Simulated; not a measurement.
# Sn2TeO: one candidate of a structure search, part 2 of 3

Where does this trial cell of Sn2TeO go when cell and atoms are let free?

DFT PBE, scalar-relativistic, plane waves, PAW.

### 4 Final relaxation

The end of the coarse run is made exact in the group found at a tolerance of 0.06 Å and reduced to its primitive cell.

input.yaml reads:

```yaml
crystal:
  lattice:
    - [4.1622210037, 0.0, 0.0]
    - [0.0, 4.1622210037, 0.0]
    - [0.0, 0.0, 6.0021436539]
  atoms:
    - { symbol: Sn, position: [0.0, 0.0, 0.0] }
    - { symbol: Sn, position: [0.5, 0.5, 0.5] }
    - { symbol: Te, position: [0.5, 0.5, 0.0] }
    - { symbol: O, position: [0.0, 0.0, 0.5] }
basis:
  ecutwfc: 420
kpoints:
  mp_grid: { grid: [12, 12, 8] }
hamiltonian:
  xc: pbe
scf:
  occupations: { method: gaussian, width: 0.1 }
output:
  forces: true
  stress: true
  eigenvalues: true
  write_density: true
  write_potential: true
  elf: true
  volumetric_format: npy
relax:
  adjacent_minimum: "off"
  f_tol: 0.01
  max_steps: 80
  cell: { stress_tol: 0.05 }
```

Started as:

```sh
$ dft run input.yaml --threads 1 --pin off --max-ram 2048MiB --backend cpu --events-out ev --progress --plain --runs-dir out
```

The log of the run:

```text
Warning: RAYON_NUM_THREADS=1 ignored (pool sized by the plan → 1); use --threads N
Engine: dft, aarch64-unknown-linux-gnu
Pseudopotentials: kind: paw
Pseudopotential: Sn, paw, valence charge 14, recommended cutoff 420 eV (normal), Sn.paw
Pseudopotential: Te, paw, valence charge 16, recommended cutoff 420 eV (normal), Te.paw
Pseudopotential: O, paw, valence charge 6, recommended cutoff 420 eV (normal), O.paw
Functional definition: PBE
  parameter kappa = 0.804
  parameter beta = 0.06672455060314922
  exchange = pbe_x(kappa = kappa, mu = beta*pi^2/3)
  correlation = pbe_c(beta = beta)
Crystal: 4 atoms, lattice volume = 103.982 Å³
Basis set: ecut = 420 eV, 1989 PW (Γ), exchange–correlation on 60×60×90 points (8 copies of the dense FFT grid, shifted against one another)
Bands: 30, of which v1, the nominal top of the filled ones, is band 25 counted from 1 (24 counted from 0)
Symmetry: 16 space group operations
Space group: P4/mmm (ITA 123), of the structure as read, at distance tolerance 4.7e-5 Å
k-points: 140 of 1152
Non-local potential: Sn, projectors of the file, l = 0: 2, l = 1: 2, l = 2: 2, l = 3: 2
Non-local potential: Te, projectors of the file, l = 0: 2, l = 1: 2, l = 2: 2, l = 3: 2
Non-local potential: O, projectors of the file, l = 0: 2, l = 1: 2, l = 2: 1
PAW form: soft (Blöchl's): semilocal exchange-correlation on the pseudo side does not see the compensation charge
PAW one-centre angular grid: Sn, 590 points (default); XC on 64 Gauss nodes
PAW one-centre angular grid: Te, 590 points (default); XC on 64 Gauss nodes
PAW one-centre angular grid: O, 110 points (default); XC on 64 Gauss nodes
Initial density: superposition of atomic densities (neutral atoms: chi_scale 0, normalization atom), corrected by the library's trained network
Initial wavefunctions: pseudopotential atomic-orbital guess
Functional: x = pbe(κ = 0.804, μ = 0.2195149727645171), c = pbe(β = 0.06672455060314922)
SCF iter   1: F=—  HF=-19593.545901 eV  |F-HF|=—  |Δ(HF+E_count)|=         —  Δρ=7.59e-3  dr2=1.05e-1  ethr=1.77e-3  ⟨swp⟩=7.1  Hψ=19200  notcnv=0
preconditioner: auto → Kerker (q_TF=auto, 2.415 Å⁻¹)  [metal: Δε(μ)=0.036 eV  Ē_g=16.200 eV  σ=0.100 eV  W_gap=0.20  n_scr=28 (ndim 8)  ℏωp=23.0 eV  f_vac=0.005  D(μ)=1.02/eV (n_scr^D=2)]
SCF iter   2: F=—  HF=-19593.535720 eV  |F-HF|=—  |Δ(HF+E_count)|=   1.02e-2  Δρ=3.82e-3  dr2=3.64e-2  ethr=2.11e-4  ⟨swp⟩=1.1  Hψ=5335  notcnv=0  defer=1
SCF iter   3: F=—  HF=-19593.531242 eV  |F-HF|=—  |Δ(HF+E_count)|=   4.48e-3  Δρ=8.44e-4  dr2=2.80e-3  ethr=7.29e-5  ⟨swp⟩=1.6  Hψ=4217  notcnv=0  defer=2
SCF iter   4: F=—  HF=-19593.530582 eV  |F-HF|=—  |Δ(HF+E_count)|=   6.60e-4  Δρ=3.50e-4  dr2=6.78e-4  ethr=5.61e-6  ⟨swp⟩=2.9  Hψ=6935  notcnv=0  defer=2
SCF iter   5: F=—  HF=-19593.530421 eV  |F-HF|=—  |Δ(HF+E_count)|=   1.60e-4  Δρ=1.51e-4  dr2=4.74e-5  ethr=1.36e-6  ⟨swp⟩=2.0  Hψ=4905  notcnv=0  defer=2
SCF iter   6: F=—  HF=-19593.530387 eV  |F-HF|=—  |Δ(HF+E_count)|=   3.44e-5  Δρ=4.36e-5  dr2=2.89e-6  ethr=9.48e-8  ⟨swp⟩=2.3  Hψ=7450  notcnv=0  defer=2
SCF iter   7: F=—  HF=-19593.530388 eV  |F-HF|=—  |Δ(HF+E_count)|=   7.02e-7  Δρ=1.50e-5  dr2=2.98e-7  ethr=5.77e-9  ⟨swp⟩=2.0  Hψ=7563  notcnv=0  defer=2
SCF iter   8: F=-19593.530388 eV  HF=-19593.530388 eV  |F-HF|=1.30e-8  |Δ(HF+E_count)|=   9.24e-8  Δρ=5.22e-6  dr2=5.42e-8  ethr=2.00e-10  ⟨swp⟩=14.1  Hψ=34597  notcnv=0
SCF 1 converged in 8 iterations: F = -19593.530388 eV  dr2 = 5.42e-8
relax step   1: F+E_penalty+E_count = -19593.53038758 eV  Δ(F+E_penalty+E_count) = +0.000e0 eV  max|allowed force component| = 4.810e-29 eV/Å  Δτ_max = 0.0000 Å  P = +0.577 GPa  Ω = 103.982 Å³  (8 SCF iters, dr2 threshold 1.00e-7 eV, accepted)
Crystal: 4 atoms, lattice volume = 106.207 Å³
Basis set: ecut = 420 eV, 2073 PW (Γ), exchange–correlation on 60×60×90 points (8 copies of the dense FFT grid, shifted against one another)
Initial density: handed on by an earlier stage of this run
Initial wavefunctions: those handed on with the density
iter 1 solved again at ethr=1.21e-5 eV; its pass at ethr=3.10e-3 eV (dr2=6.05e-3 eV) is discarded
SCF iter   1: F=—  HF=-19593.533155 eV  |F-HF|=—  |Δ(HF+E_count)|=         —  Δρ=1.83e-3  dr2=6.08e-3  ethr=1.21e-5  ⟨swp⟩=1.4  Hψ=25174  notcnv=0
preconditioner: auto → Kerker (q_TF=auto, 2.406 Å⁻¹)  [metal: Δε(μ)=0.001 eV  Ē_g=16.121 eV  σ=0.100 eV  W_gap=0.00  n_scr=28 (ndim 8)  ℏωp=22.8 eV  f_vac=0.010  D(μ)=1.32/eV (n_scr^D=6)]
SCF iter   2: F=—  HF=-19593.532677 eV  |F-HF|=—  |Δ(HF+E_count)|=   4.78e-4  Δρ=9.49e-4  dr2=2.12e-3  ethr=1.21e-5  ⟨swp⟩=1.0  Hψ=4200  notcnv=0
SCF iter   3: F=—  HF=-19593.532374 eV  |F-HF|=—  |Δ(HF+E_count)|=   3.03e-4  Δρ=1.84e-4  dr2=1.64e-4  ethr=4.23e-6  ⟨swp⟩=1.2  Hψ=4243  notcnv=0
SCF iter   4: F=—  HF=-19593.532295 eV  |F-HF|=—  |Δ(HF+E_count)|=   7.90e-5  Δρ=6.50e-5  dr2=1.41e-5  ethr=3.27e-7  ⟨swp⟩=2.0  Hψ=5275  notcnv=0
SCF iter   5: F=—  HF=-19593.532295 eV  |F-HF|=—  |Δ(HF+E_count)|=   4.88e-7  Δρ=1.95e-5  dr2=1.05e-6  ethr=2.82e-8  ⟨swp⟩=2.0  Hψ=5242  notcnv=0
SCF iter   6: F=-19593.532295 eV  HF=-19593.532295 eV  |F-HF|=4.42e-8  |Δ(HF+E_count)|=   4.29e-8  Δρ=7.39e-6  dr2=1.05e-7  ethr=8.00e-10  ⟨swp⟩=12.2  Hψ=34509  notcnv=0
SCF 2 converged in 6 iterations: F = -19593.532295 eV  dr2 = 1.05e-7
relax step   2: F+E_penalty+E_count = -19593.53229498 eV  Δ(F+E_penalty+E_count) = -1.907e-3 eV  max|allowed force component| = 3.353e-29 eV/Å  Δτ_max = 0.0000 Å  P = -0.470 GPa  Ω = 106.207 Å³  energy of the carried Pulay correction = -2.071e-3 eV  (6 SCF iters, dr2 threshold 4.00e-7 eV, accepted)
Crystal: 4 atoms, lattice volume = 105.269 Å³
Basis set: ecut = 420 eV, 2031 PW (Γ), exchange–correlation on 60×60×90 points (8 copies of the dense FFT grid, shifted against one another)
iter 1 solved again at ethr=2.31e-6 eV; its pass at ethr=3.10e-3 eV (dr2=1.16e-3 eV) is discarded
SCF iter   1: F=—  HF=-19593.534918 eV  |F-HF|=—  |Δ(HF+E_count)|=         —  Δρ=7.82e-4  dr2=1.04e-3  ethr=2.31e-6  ⟨swp⟩=2.2  Hψ=22187  notcnv=0
preconditioner: auto → Kerker (q_TF=auto, 2.410 Å⁻¹)  [metal: Δε(μ)=0.003 eV  Ē_g=16.154 eV  σ=0.100 eV  W_gap=0.02  n_scr=28 (ndim 8)  ℏωp=22.9 eV  f_vac=0.006  D(μ)=1.27/eV (n_scr^D=2)]
SCF iter   2: F=—  HF=-19593.534832 eV  |F-HF|=—  |Δ(HF+E_count)|=   8.67e-5  Δρ=3.81e-4  dr2=3.12e-4  ethr=2.07e-6  ⟨swp⟩=1.0  Hψ=4201  notcnv=0
SCF iter   3: F=—  HF=-19593.534744 eV  |F-HF|=—  |Δ(HF+E_count)|=   8.76e-5  Δρ=6.81e-5  dr2=1.80e-5  ethr=6.24e-7  ⟨swp⟩=1.2  Hψ=4235  notcnv=0
SCF iter   4: F=—  HF=-19593.534740 eV  |F-HF|=—  |Δ(HF+E_count)|=   3.82e-6  Δρ=2.50e-5  dr2=1.98e-6  ethr=3.60e-8  ⟨swp⟩=2.1  Hψ=5248  notcnv=0
iter 5 did not close the SCF: its close was put off for the readings that it lacked (scf_convergence_deferred on its scf_iter line)
SCF iter   5: F=-19593.534740 eV  HF=-19593.534740 eV  |F-HF|=1.79e-7  |Δ(HF+E_count)|=   2.22e-7  Δρ=1.11e-5  dr2=3.35e-7  ethr=3.96e-9  ⟨swp⟩=2.1  Hψ=6950  notcnv=0
SCF iter   6: F=-19593.534740 eV  HF=-19593.534740 eV  |F-HF|=1.04e-8  |Δ(HF+E_count)|=   2.55e-8  Δρ=3.34e-6  dr2=3.16e-8  ethr=6.69e-10  ⟨swp⟩=7.4  Hψ=30598  notcnv=0
SCF 3 converged in 6 iterations: F = -19593.534740 eV  dr2 = 3.16e-8
relax step   3: F+E_penalty+E_count = -19593.53474005 eV  Δ(F+E_penalty+E_count) = -2.445e-3 eV  max|allowed force component| = 6.153e-29 eV/Å  Δτ_max = 0.0000 Å  P = -0.073 GPa  Ω = 105.269 Å³  energy of the carried Pulay correction = -1.212e-3 eV  (6 SCF iters, dr2 threshold 4.00e-7 eV, accepted)
Crystal: 4 atoms, lattice volume = 105.084 Å³
Basis set: ecut = 420 eV, 2007 PW (Γ), exchange–correlation on 60×60×90 points (8 copies of the dense FFT grid, shifted against one another)
iter 1 solved again at ethr=9.35e-8 eV; its pass at ethr=3.10e-3 eV (dr2=4.68e-5 eV) is discarded
SCF iter   1: F=—  HF=-19593.535059 eV  |F-HF|=—  |Δ(HF+E_count)|=         —  Δρ=1.72e-4  dr2=4.17e-5  ethr=9.35e-8  ⟨swp⟩=3.0  Hψ=23141  notcnv=0
preconditioner: auto → Kerker (q_TF=auto, 2.411 Å⁻¹)  [metal: Δε(μ)=0.011 eV  Ē_g=16.157 eV  σ=0.100 eV  W_gap=0.06  n_scr=28 (ndim 8)  ℏωp=22.9 eV  f_vac=0.007  D(μ)=1.29/eV (n_scr^D=2)]
SCF iter   2: F=—  HF=-19593.535014 eV  |F-HF|=—  |Δ(HF+E_count)|=   4.52e-5  Δρ=8.82e-5  dr2=1.23e-5  ethr=8.33e-8  ⟨swp⟩=1.0  Hψ=4203  notcnv=0
SCF iter   3: F=—  HF=-19593.535012 eV  |F-HF|=—  |Δ(HF+E_count)|=   2.01e-6  Δρ=1.48e-5  dr2=4.38e-7  ethr=2.46e-8  ⟨swp⟩=1.5  Hψ=4301  notcnv=0
iter 4 did not close the SCF: its close was put off for the readings that it lacked (scf_convergence_deferred on its scf_iter line)
SCF iter   4: F=-19593.535012 eV  HF=-19593.535012 eV  |F-HF|=1.13e-8  |Δ(HF+E_count)|=   1.08e-7  Δρ=3.89e-6  dr2=2.87e-8  ethr=8.75e-10  ⟨swp⟩=2.1  Hψ=6975  notcnv=0
iter 5 did not close the SCF: its close was put off for the readings that it lacked (scf_convergence_deferred on its scf_iter line)
SCF iter   5: F=-19593.535012 eV  HF=-19593.535012 eV  |F-HF|=2.00e-10  |Δ(HF+E_count)|=   3.71e-9  Δρ=1.80e-6  dr2=5.49e-9  ethr=5.74e-11  ⟨swp⟩=2.0  Hψ=6855  notcnv=0
SCF iter   6: F=-19593.535012 eV  HF=-19593.535012 eV  |F-HF|=4.00e-11  |Δ(HF+E_count)|=   1.07e-9  Δρ=5.10e-7  dr2=7.85e-10  ethr=1.10e-11  ⟨swp⟩=6.1  Hψ=24333  notcnv=0
SCF 4 converged in 6 iterations: F = -19593.535012 eV  dr2 = 7.85e-10
relax step   4: F+E_penalty+E_count = -19593.53501181 eV  Δ(F+E_penalty+E_count) = -2.718e-4 eV  max|allowed force component| = 2.238e-29 eV/Å  Δτ_max = 0.0000 Å  P = -0.000 GPa  Ω = 105.084 Å³  energy of the carried Pulay correction = -1.044e-3 eV  (6 SCF iters, dr2 threshold 6.36e-8 eV, accepted)
Basis set: ecut = 420 eV, 2007 PW (Γ), exchange–correlation on 60×60×80 points (8 copies of the dense FFT grid, shifted against one another)
Initial wavefunctions: pseudopotential atomic-orbital guess (no wavefunctions were taken with the density)
iter 1 solved again at ethr=4.01e-7 eV; its pass at ethr=3.10e-3 eV (dr2=2.01e-4 eV) is discarded
SCF iter   1: F=—  HF=-19593.536029 eV  |F-HF|=—  |Δ(HF+E_count)|=         —  Δρ=1.23e-4  dr2=9.47e-7  ethr=4.01e-7  ⟨swp⟩=3.3  Hψ=31111  notcnv=0
preconditioner: auto → Kerker (q_TF=auto, 2.411 Å⁻¹)  [metal: Δε(μ)=0.011 eV  Ē_g=16.157 eV  σ=0.100 eV  W_gap=0.06  n_scr=28 (ndim 8)  ℏωp=22.9 eV  f_vac=0.006  D(μ)=1.29/eV (n_scr^D=2)]
SCF iter   2: F=—  HF=-19593.536130 eV  |F-HF|=—  |Δ(HF+E_count)|=   1.00e-4  Δρ=6.14e-5  dr2=1.69e-7  ethr=1.89e-9  ⟨swp⟩=2.4  Hψ=6154  notcnv=0
SCF iter   3: F=—  HF=-19593.536182 eV  |F-HF|=—  |Δ(HF+E_count)|=   5.21e-5  Δρ=7.08e-6  dr2=7.43e-9  ethr=3.38e-10  ⟨swp⟩=2.0  Hψ=5593  notcnv=0
SCF iter   4: F=—  HF=-19593.536182 eV  |F-HF|=—  |Δ(HF+E_count)|=   5.99e-7  Δρ=5.24e-7  dr2=8.21e-10  ethr=1.49e-11  ⟨swp⟩=2.0  Hψ=5660  notcnv=0
SCF iter   5: F=—  HF=-19593.536182 eV  |F-HF|=—  |Δ(HF+E_count)|=  6.44e-10  Δρ=1.98e-7  dr2=2.00e-10  ethr=1.64e-12  ⟨swp⟩=2.4  Hψ=7673  notcnv=0
SCF iter   6: F=-19593.536182 eV  HF=-19593.536182 eV  |F-HF|=3.64e-12  |Δ(HF+E_count)|=  2.55e-11  Δρ=7.44e-8  dr2=1.12e-11  ethr=1.00e-12  ⟨swp⟩=6.1  Hψ=21309  notcnv=0
SCF 5 converged in 6 iterations: F = -19593.536182 eV  dr2 = 1.12e-11
relax step   5: F+E_penalty+E_count = -19593.53618225 eV  Δ(F+E_penalty+E_count) = -1.170e-3 eV  max|allowed force component| = 3.229e-29 eV/Å  Δτ_max = 0.0000 Å  P = +0.014 GPa  Ω = 105.084 Å³  stress off target by 4.03e-2 GPa  SCF on the basis re-selected at this cell (its energy is not comparable with the rows above)  (6 SCF iters)
basis re-selected at this cell: Δ(F+E_penalty+E_count) = -1.170e-3 eV, ΔP = +0.015 GPa vs the last step (what re-selecting the basis moved, of the pressure what is left beyond the Pulay correction that the steps carried, after the strain that the cell walked since its last selection, with what the two solves' SCF thresholds leave and, on support functions, any second-order correction that the steps lacked; it is no measure of the basis error at this ecutwfc). The dense FFT grid was sized anew with the basis: this SCF ran on 30×30×40 points, the steps before it on 30×30×45, so part of this shift can come from that change (see relax.cell in the input reference). This SCF's stress stands 4.03e-2 GPa from its target on what of the cell is left free (relax.cell.stress_tol is 5.00e-2 GPa) and its largest allowed force component is 3.23e-29 eV/Å (relax.f_tol is 1.00e-2 eV/Å): within both
SCF converged after 6 iterations
Free energy (F): -19593.536182 eV
Harris-Foulkes:  -19593.536182 eV  (|F-HF|=3.64e-12)
Internal energy: -19593.529714 eV  (E = F + TS)
E sigma→0 (E₀):  -19593.532948 eV
Entropy (-TS):   -0.006468 eV (-1.617 meV/atom)
Fermi energy:    8.416455 eV
--- Per-component energies (eV) ---
  E_band       = -495.353558
  E_kinetic    = 719.650436
  E_local      = -3552.286398  (includes V_loc(G=0)·N_el)
  E_nonlocal   = -327.983069
  E_hartree    = 2083.691134
  E_xc         = -963.289170
  E_vxc        = -389.434815  (∫ρ·V_xc dr)
  E_paw        = -13084.378883  (= ΣΔE_a)
  E_vpaw       = -1112.683995  (= ΣTr[D̂ρ^β])
  E_aug_tail   = 0.002072  (compensation charges beyond the density's cutoff)
  E_ewald      = -4468.935835
  E_smearing   = -0.006468  (= −TS)
  E_closure    = 0.000000  (closes the sum)
  Σ components = -19593.536182   (vs F -19593.536182, Δ=0.00e0)
--- Forces (eV/Å), atoms counted from 1 ---
  atom   1  Sn     0.00000000    -0.00000000     0.00000000
  atom   2  Sn     0.00000000     0.00000000     0.00000000
  atom   3  Te     0.00000000     0.00000000     0.00000000
  atom   4  O      0.00000000    -0.00000000     0.00000000
  max |Σ_I F_I| component: 4.75e-29 eV/Å
--- Stress (GPa, compression-positive) ---
        0.040255       0.000000       0.000000
        0.000000       0.040255       0.000000
        0.000000       0.000000      -0.037535
  P = ⅓ Tr σ = 0.0143 GPa (0.143 kbar)
--- Band table (eV; the first three rows and the last of 140) ---
  k-point 0: bands = ["-28.7270", "-28.7155", "-28.7120", "-28.7120", "-28.7081", "-13.3303", "-13.3061", "-13.3007", "-13.3007", "-13.2701", "-13.2177", "-13.2111", "-13.1999", "-13.1885", "-13.1885", "-7.7049", "-4.3182", "2.2439", "3.1830", "3.8552", "5.0080", "5.0080", "6.7113", "6.7134", "6.7134", "11.3917", "11.6707", "12.2505", "12.2505", "13.8924"]
  k-point 1: bands = ["-28.7270", "-28.7155", "-28.7120", "-28.7120", "-28.7081", "-13.3298", "-13.3061", "-13.3007", "-13.3007", "-13.2700", "-13.2178", "-13.2111", "-13.1999", "-13.1886", "-13.1886", "-7.7029", "-4.3195", "1.8375", "3.5978", "3.9516", "5.0358", "5.0358", "6.6782", "6.6782", "6.8833", "11.4074", "11.4189", "12.1322", "12.1322", "13.8612"]
  k-point 2: bands = ["-28.7268", "-28.7155", "-28.7120", "-28.7120", "-28.7081", "-13.3287", "-13.3061", "-13.3006", "-13.3006", "-13.2699", "-13.2179", "-13.2111", "-13.2001", "-13.1889", "-13.1889", "-7.6980", "-4.3226", "1.3333", "3.5568", "4.8607", "5.1087", "5.1087", "6.5873", "6.5873", "7.2862", "10.7440", "11.4897", "11.9053", "11.9053", "12.5772"]
  k-point 139: bands = ["-28.7254", "-28.7166", "-28.7125", "-28.7125", "-28.7046", "-13.3182", "-13.3039", "-13.3039", "-13.2862", "-13.2848", "-13.2563", "-13.1935", "-13.1935", "-13.1843", "-13.1793", "-7.5795", "-2.9065", "1.5502", "1.8125", "3.0484", "3.0484", "5.3595", "5.3595", "7.2492", "8.4638", "9.8666", "10.1925", "10.5027", "10.5027", "15.4290"]
--- Relaxed structure (4 steps of the walk, 4 accepted, 1 SCFs on fresh bases) ---
  F+E_penalty+E_count = -19593.53618225 eV   max|allowed force component| = 3.229e-29 eV/Å   (the final SCF, on the basis selected at the relaxed cell)
  cell:  # Å, volume = 105.0841 Å³
    - [4.19800597784785, -3.409390381617231e-34, 0.0]
    - [-3.409390381617231e-34, 4.19800597784785, 0.0]
    - [0.0, 0.0, 5.96280726927189]
  atoms:
    - { symbol: Sn, position: [-1.3104286828995453e-35, -2.485295777912931e-36, 0.0] }
    - { symbol: Sn, position: [0.5, 0.5, 0.49999999999999994] }
    - { symbol: Te, position: [0.5, 0.5, 0.0] }
    - { symbol: O, position: [-1.1658296558209748e-35, 3.117916521381677e-36, 0.49999999999999994] }
```

It took 2.5 min on 1 thread of Arm Neoverse V1, shared host; peak memory 0.61 GiB.

The steps of the relaxation:

| step | energy from step 1 (eV/cell) | largest force component (eV/Å) | pressure (GPa) | volume (Å³) |
| --- | --- | --- | --- | --- |
| 1 | 0.0000 | 0.0000 | 0.58 | 103.98 |
| 2 | -0.0019 | 0.0000 | -0.47 | 106.21 |
| 3 | -0.0044 | 0.0000 | -0.07 | 105.27 |
| 4 | -0.0046 | 0.0000 | 0.00 | 105.08 |
| 5 | -0.0058 | 0.0000 | 0.01 | 105.08 |

Step 1 is the start. Step 5 repeats the geometry before it on a plane-wave basis chosen anew for that cell, so its energy need not be comparable with the rows above.

|  | before | after | change |
| --- | --- | --- | --- |
| a (Å) | 4.162 | 4.198 | +0.9 % |
| b (Å) | 4.162 | 4.198 | +0.9 % |
| c (Å) | 6.002 | 5.963 | -0.7 % |
| volume (Å³/atom) | 26.00 | 26.27 | +1.1 % |
| shortest distance (Å) | 2.943 | 2.968 | +0.9 % |
| space group (0.01 Å) | P4/mmm | P4/mmm | same |

Forces and stress were held to the start's 16 operations: a distortion of lower symmetry was not tested.

Density in a lattice plane of the grid's cell (edges 4.20 and 5.96 Å, at 0.000 of the third edge), which holds Sn and O.

Values in e/Å³, 12 rows by 8 columns:
```
 5.61  1.98  0.29  0.09  0.06  0.09  0.29  1.98
 0.49  0.29  0.11  0.05  0.04  0.05  0.11  0.29
 0.14  0.10  0.05  0.03  0.02  0.03  0.05  0.10
 0.31  0.18  0.06  0.03  0.02  0.03  0.06  0.18
 3.07  1.08  0.16  0.04  0.03  0.04  0.16  1.08
 7.56  2.75  0.25  0.05  0.04  0.05  0.25  2.75
 3.07  1.08  0.16  0.04  0.03  0.04  0.16  1.08
 0.31  0.18  0.06  0.03  0.02  0.03  0.06  0.18
 0.14  0.10  0.05  0.03  0.02  0.03  0.05  0.10
 0.49  0.29  0.11  0.05  0.04  0.05  0.11  0.29
 5.61  1.98  0.29  0.09  0.06  0.09  0.29  1.98
16.50  5.00  0.45  0.12  0.07  0.12  0.45  5.00
```
Columns run along the first of these edges and rows up along the second, over one cell in 8 and 12 even steps from the bottom left corner. Atoms in the plane (fractional): Sn at (1.00, 0.00), O at (1.00, 0.50).

ELF in the same plane.

Ten even steps from '0' (0.00) to '9' (0.82):
```
0024432101234420
1234331000133432
4443321000123344
3333210000012333
2221100000001122
3321100000001123
8764210000012467
9997410000014799
7898621000126898
3699631000136996
7898621000126898
9997410000014799
8764210000012467
3321100000001123
2221100000001122
3333210000012333
4443321000123344
1234331000133432
0024432101234420
0013432111234310
```
Columns run along the first of these edges and rows up along the second, over one cell in 16 and 20 even steps from the bottom left corner. Atoms in the plane (fractional): Sn at (1.00, 0.00), O at (1.00, 0.50).

Both are smooth fields of the valence electrons: close to the nuclei they are not physical.

Maxima of ELF outside the ion cores: 0.83 in the shell around O, 0.6 Å from O; 0.62 on the Te–Sn line, 1.3 Å from Te; 0.61 beside Te, off the lines to its neighbours, 1.3 Å from Te.

[end of part 2 of 3]
